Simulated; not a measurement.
# B2AsN (ordered alloy on zincblende lattice): from bands to localised orbitals

Where do the localised orbitals of B2AsN (ordered alloy on zincblende lattice) sit, how far are they spread, and how do the settings change that? Plan: PBE, anion s p, 6×6×4; PBE, anion s p, 4×4×4; PBE, anion s p, 8×8×6; PBE, anion p, 6×6×4; PBE, all s p, disentangled, 6×6×4; r2SCAN, anion s p, 6×6×4; r2SCAN, anion p, 6×6×4; HSE06, anion s p, 6×6×4; HSE06, anion p, 6×6×4 (level, trial orbitals, Wannier mesh).

Method: plane waves, PAW.

4 further runs of the same task are left out: 4 that didn't finish. Runs told in other sessions of the task aren't counted.

**1. The structure to begin with**

It takes space group P-4m2 (No. 115, tetragonal). Conventional cell: a = 2.989 Å, b = 2.989 Å, c = 4.274 Å, α = 90.00°, β = 90.00°, γ = 90.00°. Around N (site symmetry -4m2) lie 4 B at 1.72 Å. B (site symmetry 2mm) is surrounded by 2 N at 1.72 Å and 2 As at 1.97 Å. As (site symmetry -4m2) is surrounded by 4 B at 1.97 Å.

Coordinates:

```cif
data_structure
_symmetry_space_group_name_H-M 'P-4m2'
_symmetry_Int_Tables_number 115
_cell_length_a 2.9886
_cell_length_b 2.9886
_cell_length_c 4.2745
_cell_angle_alpha 90.000
_cell_angle_beta 90.000
_cell_angle_gamma 90.000
_cell_volume 38.18
loop_
_atom_site_label
_atom_site_type_symbol
_atom_site_symmetry_multiplicity
_atom_site_Wyckoff_symbol
_atom_site_fract_x
_atom_site_fract_y
_atom_site_fract_z
_atom_site_occupancy
N1 N 1 a 0.00000 0.00000 0.00000 1
B1 B 2 g 0.00000 0.50000 0.80135 1
As1 As 1 c 0.50000 0.50000 0.50000 1
```

The cell was relaxed beforehand with r2SCAN; those runs aren't shown.

**2. PBE, anion s p, 6×6×4**

input.yaml

```yaml
crystal:
  lattice:
    - [2.9886495489, 0.0, 0.0]
    - [0.0, 2.9886495489, 0.0]
    - [0.0, 0.0, 4.2744726806]
  atoms:
    - { symbol: "N", position: [0.0, 0.0, 0.0] }
    - { symbol: B, position: [0.0, 0.5, 0.8013540275] }
    - { symbol: As, position: [0.5, 0.5, 0.5] }
    - { symbol: B, position: [0.5, 0.0, 0.1986459725] }
kpoints:
  mp_grid: { grid: [6, 6, 6] }
  band_path:
    path:
      - [[0.0, 0.0, 0.0], [0.0, 0.5, 0.0], [0.5, 0.5, -4.092370977538e-34], [0.0, 0.0, 0.0], [-2.743562255481e-51, 0.0, 0.5], [-2.743562255481e-51, 0.5, 0.5], [0.5, 0.5, 0.5], [-2.743562255481e-51, 0.0, 0.5]]
      - [[0.0, 0.5, 0.0], [-2.743562255481e-51, 0.5, 0.5]]
      - [[0.5, 0.5, -4.092370977538e-34], [0.5, 0.5, 0.5]]
    npoints: 10
hamiltonian:
  xc: pbe
scf:
  occupations: { method: fermi_dirac, width: 0.02 }
  n_extra_bands: 6
output:
  forces: false
  stress: false
  eigenvalues: true
  wannier:
    kmesh: [6, 6, 4]
    projections: [{ species: "N", l: s, shell: 2 }, { species: "N", l: p, shell: 2 }]
    minimise: true
    write_hr: true
    conv_tol: 1.0e-08
    max_iter: 3000
```

Run with:

```
$ dft run input.yaml --threads 4 --pin off --max-ram 3686MiB --backend cpu --events-out ev --progress --plain --runs-dir out
```

What it wrote:

```text
Warning: RAYON_NUM_THREADS=4 ignored (pool sized by the plan → 4); use --threads N
scf.n_extra_bands = 6 over 13 filled bands (N_el = 26.0): the run solves 19 bands
Engine: dft, aarch64-unknown-linux-gnu
Pseudopotentials: kind: paw
Pseudopotential: N, paw, valence charge 5, recommended cutoff 420 eV (normal), N.paw
Pseudopotential: B, paw, valence charge 3, recommended cutoff 420 eV (normal), B.paw
Pseudopotential: As, paw, valence charge 15, recommended cutoff 420 eV (normal), As.paw
Functional definition: PBE
  parameter kappa = 0.804
  parameter beta = 0.06672455060314922
  exchange = pbe_x(kappa = kappa, mu = beta*pi^2/3)
  correlation = pbe_c(beta = beta)
Crystal: 4 atoms, lattice volume = 38.180 Å³
Basis set: ecut = 420 eV, 715 PW (Γ)
Bands: 19, of which v1, the nominal top of the filled ones, is band 13 counted from 1 (12 counted from 0)
Symmetry: 8 space group operations
Space group: P-4m2 (ITA 115), of the structure as read, at distance tolerance 3.4e-5 Å
k-points: 40 of 216 (time reversal used)
Non-local potential: N, projectors of the file, l = 0: 2, l = 1: 2, l = 2: 1
Non-local potential: B, projectors of the file, l = 0: 2, l = 1: 2, l = 2: 1
Non-local potential: As, projectors of the file, l = 0: 2, l = 1: 2, l = 2: 3, l = 3: 1
PAW form: soft (Blöchl's): semilocal exchange-correlation on the pseudo side does not see the compensation charge
PAW one-centre angular grid: N, 110 points (default); XC on 64 Gauss nodes
PAW one-centre angular grid: B, 110 points (default); XC on 64 Gauss nodes
PAW one-centre angular grid: As, 590 points (default); XC on 64 Gauss nodes
Initial density: superposition of atomic densities (neutral atoms: chi_scale 0, normalization atom), corrected by the library's trained network
Initial wavefunctions: pseudopotential atomic-orbital guess
Functional: x = pbe(κ = 0.804, μ = 0.2195149727645171), c = pbe(β = 0.06672455060314922)
SCF iter   1: F=—  HF=-5551.495939 eV  |F-HF|=—  |Δ(HF+E_count)|=         —  Δρ=6.66e-3  dr2=1.60e-2  ethr=1.77e-3  ⟨swp⟩=5.8  Hψ=3667  notcnv=0
preconditioner: auto → none  [insulator: Δε(μ)=0.327 eV  Ē_g=13.587 eV  σ=0.020 eV  W_gap=0.56  n_scr=6 (ndim 8)  ℏωp=24.0 eV  f_vac=0.000  D(μ)=0.28/eV (n_scr^D=0)  ε∞_Penn≈4.1]
SCF iter   2: F=—  HF=-5551.492048 eV  |F-HF|=—  |Δ(HF+E_count)|=   3.89e-3  Δρ=2.52e-3  dr2=1.82e-3  ethr=6.17e-5  ⟨swp⟩=2.5  Hψ=1377  notcnv=0  defer=61
SCF iter   3: F=—  HF=-5551.492092 eV  |F-HF|=—  |Δ(HF+E_count)|=   4.33e-5  Δρ=5.36e-4  dr2=6.10e-5  ethr=7.01e-6  ⟨swp⟩=2.7  Hψ=1337  notcnv=0  defer=61
SCF iter   4: F=—  HF=-5551.492116 eV  |F-HF|=—  |Δ(HF+E_count)|=   2.45e-5  Δρ=1.59e-4  dr2=5.26e-6  ethr=2.35e-7  ⟨swp⟩=2.0  Hψ=1220  notcnv=0  defer=61
SCF iter   5: F=—  HF=-5551.492120 eV  |F-HF|=—  |Δ(HF+E_count)|=   4.27e-6  Δρ=4.28e-5  dr2=3.70e-7  ethr=2.02e-8  ⟨swp⟩=2.0  Hψ=1218  notcnv=0  defer=61
SCF iter   6: F=-5551.492121 eV  HF=-5551.492121 eV  |F-HF|=4.82e-9  |Δ(HF+E_count)|=   4.64e-7  Δρ=4.64e-6  dr2=4.36e-9  ethr=3.85e-10  ⟨swp⟩=5.7  Hψ=2499  notcnv=0
SCF 1 converged in 6 iterations: F = -5551.492121 eV  dr2 = 4.36e-9
NSCF: frozen V_eff on 93 k-points
NSCF: frozen V_eff on 33 k-points
the Wannier pass solved 33 of the 144 points of its mesh, and has the states at the others by symmetry: states obtained by the crystal's operations at points that were solved too leave a residual of 3.86e-13 eV (read by the count's bands and the next), within 6.67e-6 eV
SCF converged after 6 iterations
Free energy (F): -5551.492121 eV
Harris-Foulkes:  -5551.492121 eV  (|F-HF|=4.82e-9)
Internal energy: -5551.491769 eV  (E = F + TS)
E sigma→0 (E₀):  -5551.491945 eV
Entropy (-TS):   -0.000352 eV (-0.088 meV/atom)
Fermi energy:    12.520681 eV
--- Per-component energies (eV) ---
  E_band       = -163.687258
  E_kinetic    = 332.409512
  E_local      = -1863.577083  (includes V_loc(G=0)·N_el)
  E_nonlocal   = -602.814468
  E_hartree    = 997.914972
  E_xc         = -204.083989
  E_vxc        = -232.825197  (∫ρ·V_xc dr)
  E_paw        = -2119.790112  (= ΣΔE_a)
  E_vpaw       = 207.289258  (= ΣTr[D̂ρ^β])
  E_aug_tail   = 0.000091  (compensation charges beyond the density's cutoff)
  E_ewald      = -2091.550692
  E_smearing   = -0.000352  (= −TS)
  E_closure    = -0.000000  (closes the sum)
  Σ components = -5551.492121   (vs F -5551.492121, Δ=0.00e0)
--- Band table (eV; the first three rows and the last of 40) ---
  k-point 0: bands = ["-23.3136", "-23.2559", "-23.2559", "-23.2498", "-23.2374", "-6.4361", "-1.2147", "2.7997", "6.2070", "6.2070", "11.1962", "12.4968", "12.5111", "12.5111", "15.3097", "16.5880", "16.6073", "16.6073", "19.4621"]
  k-point 1: bands = ["-23.3136", "-23.2559", "-23.2559", "-23.2498", "-23.2372", "-6.3136", "-1.7897", "3.5788", "6.2917", "6.2917", "10.4531", "12.0432", "12.0432", "12.8502", "15.4769", "16.5293", "17.2359", "17.2359", "19.8248"]
  k-point 2: bands = ["-23.3136", "-23.2561", "-23.2561", "-23.2498", "-23.2367", "-6.0115", "-2.7330", "5.1401", "6.4811", "6.4811", "9.0423", "11.2830", "11.2830", "13.2897", "15.4384", "17.1087", "18.4227", "18.4227", "20.1434"]
  k-point 39: bands = ["-23.2745", "-23.2691", "-23.2691", "-23.2468", "-23.2156", "-3.7751", "1.7461", "3.2985", "3.2985", "5.5673", "5.5673", "5.6613", "5.9059", "17.0420", "18.0309", "18.0309", "19.4286", "19.8729", "21.2664"]
Wannier search: line search 1 of at most 3000: gauge-dependent spread (as the search counts it) 1.5451933 Å², largest recent change 8.7e-2 Å² and fall left 3.4e-4 Å² against conv_tol 1.0e-8 Å², 0 stops escaped
```

Wall time 2.1 s (4 threads of Arm Neoverse V1, shared host); peak memory 0.33 GiB.

wannier.win names the bands that the functions span: 6, combinations of 7-13 (counted from 1; 13 are filled). Combinations are drawn from entangled bands, so such a model needn't follow any one band.

The head of wannier.spreads.toml:

```toml
omega_i_ang2 = 7.199584970856122
omega_d_ang2 = 0.01910645595400254
omega_od_ang2 = 0.4499513296726033
omega_total_ang2 = 7.668642756482728
least_projectability = 0.6739486661955261
b_vectors_match_mmn = true
n_iter = 22
converged = true
rejected_fitted_steps = 0
```

The functions (centres in Å, on-site energies from the highest level of the last filled band):

```csv
n,x,y,z,spread (Å²),on-site (eV),nearest atoms,distance (Å)
1,0.000,-0.473,-0.321,1.917,-10.074,N1,0.57
2,-0.473,0.000,0.321,1.917,-10.074,N1,0.57
3,0.473,0.000,0.321,1.917,-10.074,N1,0.57
4,0.000,0.473,-0.321,1.917,-10.074,N1,0.57
```

The largest hoppings ⟨m, 0|H|n, R⟩, one of each Hermitian pair (signs follow the phases of the functions):

```csv
m,n,R,distance (Å),t (eV)
3,4,0 0 0,0.93,-2.531
1,3,0 0 0,0.93,-2.531
2,4,0 0 0,0.93,-2.531
1,2,0 0 0,0.93,-2.531
1,4,0 0 0,0.95,-2.220
2,3,0 0 0,0.95,-2.220
3,2,1 0 0,2.04,-0.973
4,1,0 1 0,2.04,-0.973
1,1,0 1 0,2.99,0.351
2,2,1 0 0,2.99,0.351
3,3,1 0 0,2.99,0.351
4,4,0 1 0,2.99,0.351
1,1,1 0 0,2.99,-0.226
3,3,0 1 0,2.99,-0.226
```

Interpolated bands at the corners of the path, eV from the highest level of the last filled band:

```csv
point,e1,e2,e3,e4
Γ,-18.95,-8.04,-6.30,-6.30
X,-17.31,-9.15,-6.46,-5.26
M,-16.35,-9.70,-9.70,-6.14
Γ,-18.95,-8.04,-6.30,-6.30
Z,-18.32,-6.03,-5.92,-5.92
R,-17.14,-10.96,-7.39,-5.20
A,-16.29,-9.18,-9.18,-6.85
Z,-18.32,-6.03,-5.92,-5.92
X,-17.31,-9.15,-6.46,-5.26
R,-17.14,-10.96,-7.39,-5.20
M,-16.35,-9.70,-9.70,-6.14
A,-16.29,-9.18,-9.18,-6.85
```

Along the path each interpolated band stays within 0.02, 1.67, 2.19, 0.72 eV of the nearest computed level, from the lowest band up.

Misses of an eV or more mean that the model does not follow those bands.

**3. PBE, anion s p, 4×4×4**

input.yaml, as its differences from that of step 2:

```diff
@@ -28,3 +28,3 @@
   wannier:
-    kmesh: [6, 6, 4]
+    kmesh: [4, 4, 4]
     projections: [{ species: "N", l: s, shell: 2 }, { species: "N", l: p, shell: 2 }]
```

Run with:

```
$ dft run input.yaml --threads 4 --pin off --max-ram 3686MiB --backend cpu --events-out ev --progress --plain --runs-dir out
```

What it wrote, shortened:

```text
Warning: RAYON_NUM_THREADS=4 ignored (pool sized by the plan → 4); use --threads N
scf.n_extra_bands = 6 over 13 filled bands (N_el = 26.0): the run solves 19 bands
[...]
Pseudopotentials: kind: paw
Pseudopotential: N, paw, valence charge 5, recommended cutoff 420 eV (normal), N.paw
Pseudopotential: B, paw, valence charge 3, recommended cutoff 420 eV (normal), B.paw
Pseudopotential: As, paw, valence charge 15, recommended cutoff 420 eV (normal), As.paw
[...]
Fermi energy:    12.520681 eV
[...]
--- Band table (eV; the first three rows and the last of 40) ---
  k-point 0: bands = ["-23.3136", "-23.2559", "-23.2559", "-23.2498", "-23.2374", "-6.4361", "-1.2147", "2.7997", "6.2070", "6.2070", "11.1962", "12.4968", "12.5111", "12.5111", "15.3097", "16.5880", "16.6073", "16.6073", "19.4621"]
[...]
Wannier search: line search 1 of at most 3000: gauge-dependent spread (as the search counts it) 1.4887487 Å², largest recent change 5.9e-2 Å² and fall left 3.7e-4 Å² against conv_tol 1.0e-8 Å², 0 stops escaped
```

Run time: 1.9 s. Hardware: 4 threads of Arm Neoverse V1, shared host; peak memory 0.33 GiB.

wannier.win names the bands that the functions span: 6, combinations of 7-12 (counted from 1; 13 are filled). Combinations are drawn from entangled bands, so such a model needn't follow any one band.

The head of wannier.spreads.toml:

```toml
omega_i_ang2 = 6.570026572529677
omega_d_ang2 = 0.02235975678892449
omega_od_ang2 = 0.44932818552413845
omega_total_ang2 = 7.041714514842741
least_projectability = 0.5888112422684357
b_vectors_match_mmn = true
n_iter = 22
converged = true
rejected_fitted_steps = 0
```

The functions (centres in Å, on-site energies from the highest level of the last filled band):

```csv
n,x,y,z,spread (Å²),on-site (eV),nearest atoms,distance (Å)
1,0.000,-0.483,-0.326,1.760,-10.037,N1,0.58
2,-0.483,0.000,0.326,1.760,-10.037,N1,0.58
3,0.483,0.000,0.326,1.760,-10.037,N1,0.58
4,0.000,0.483,-0.326,1.760,-10.037,N1,0.58
```

Along the path each interpolated band stays within 0.06, 1.67, 2.21, 0.94 eV of the nearest computed level, from the lowest band up.

Misses of an eV or more mean that the model does not follow those bands.

**4. PBE, anion s p, 8×8×6**

input.yaml, as its differences from that of step 3:

```diff
@@ -28,3 +28,3 @@
   wannier:
-    kmesh: [4, 4, 4]
+    kmesh: [8, 8, 6]
     projections: [{ species: "N", l: s, shell: 2 }, { species: "N", l: p, shell: 2 }]
```

Run with:

```
$ dft run input.yaml --threads 4 --pin off --max-ram 3686MiB --backend cpu --events-out ev --progress --plain --runs-dir out
```

What it wrote, shortened:

```text
Warning: RAYON_NUM_THREADS=4 ignored (pool sized by the plan → 4); use --threads N
scf.n_extra_bands = 6 over 13 filled bands (N_el = 26.0): the run solves 19 bands
[...]
Pseudopotentials: kind: paw
Pseudopotential: N, paw, valence charge 5, recommended cutoff 420 eV (normal), N.paw
Pseudopotential: B, paw, valence charge 3, recommended cutoff 420 eV (normal), B.paw
Pseudopotential: As, paw, valence charge 15, recommended cutoff 420 eV (normal), As.paw
[...]
Fermi energy:    12.520681 eV
[...]
--- Band table (eV; the first three rows and the last of 40) ---
  k-point 0: bands = ["-23.3136", "-23.2559", "-23.2559", "-23.2498", "-23.2374", "-6.4361", "-1.2147", "2.7997", "6.2070", "6.2070", "11.1962", "12.4968", "12.5111", "12.5111", "15.3097", "16.5880", "16.6073", "16.6073", "19.4621"]
[...]
Wannier search: line search 1 of at most 3000: gauge-dependent spread (as the search counts it) 1.6037772 Å², largest recent change 1.3e-1 Å² and fall left 3.2e-4 Å² against conv_tol 1.0e-8 Å², 0 stops escaped
```

It took 2.6 s on 4 threads of Arm Neoverse V1, shared host; peak memory 0.35 GiB.

wannier.win names the bands that the functions span: 6, combinations of 7-13 (counted from 1; 13 are filled). Combinations are drawn from entangled bands, so such a model needn't follow any one band.

The head of wannier.spreads.toml:

```toml
omega_i_ang2 = 8.884972601403604
omega_d_ang2 = 0.028938294586922545
omega_od_ang2 = 0.4746827115024649
omega_total_ang2 = 9.388593607492991
least_projectability = 0.6628131313472939
b_vectors_match_mmn = true
n_iter = 21
converged = true
rejected_fitted_steps = 0
```

The functions (centres in Å, on-site energies from the highest level of the last filled band):

```csv
n,x,y,z,spread (Å²),on-site (eV),nearest atoms,distance (Å)
1,-0.470,0.000,0.314,2.347,-10.083,N1,0.56
2,0.000,0.470,-0.314,2.347,-10.083,N1,0.56
3,0.470,0.000,0.314,2.347,-10.083,N1,0.56
4,0.000,-0.470,-0.314,2.347,-10.083,N1,0.56
```

Along the path each interpolated band stays within 0.02, 1.67, 2.20, 0.56 eV of the nearest computed level, from the lowest band up.

Misses of an eV or more mean that the model does not follow those bands.

(Part 1 of 3 ends here.)
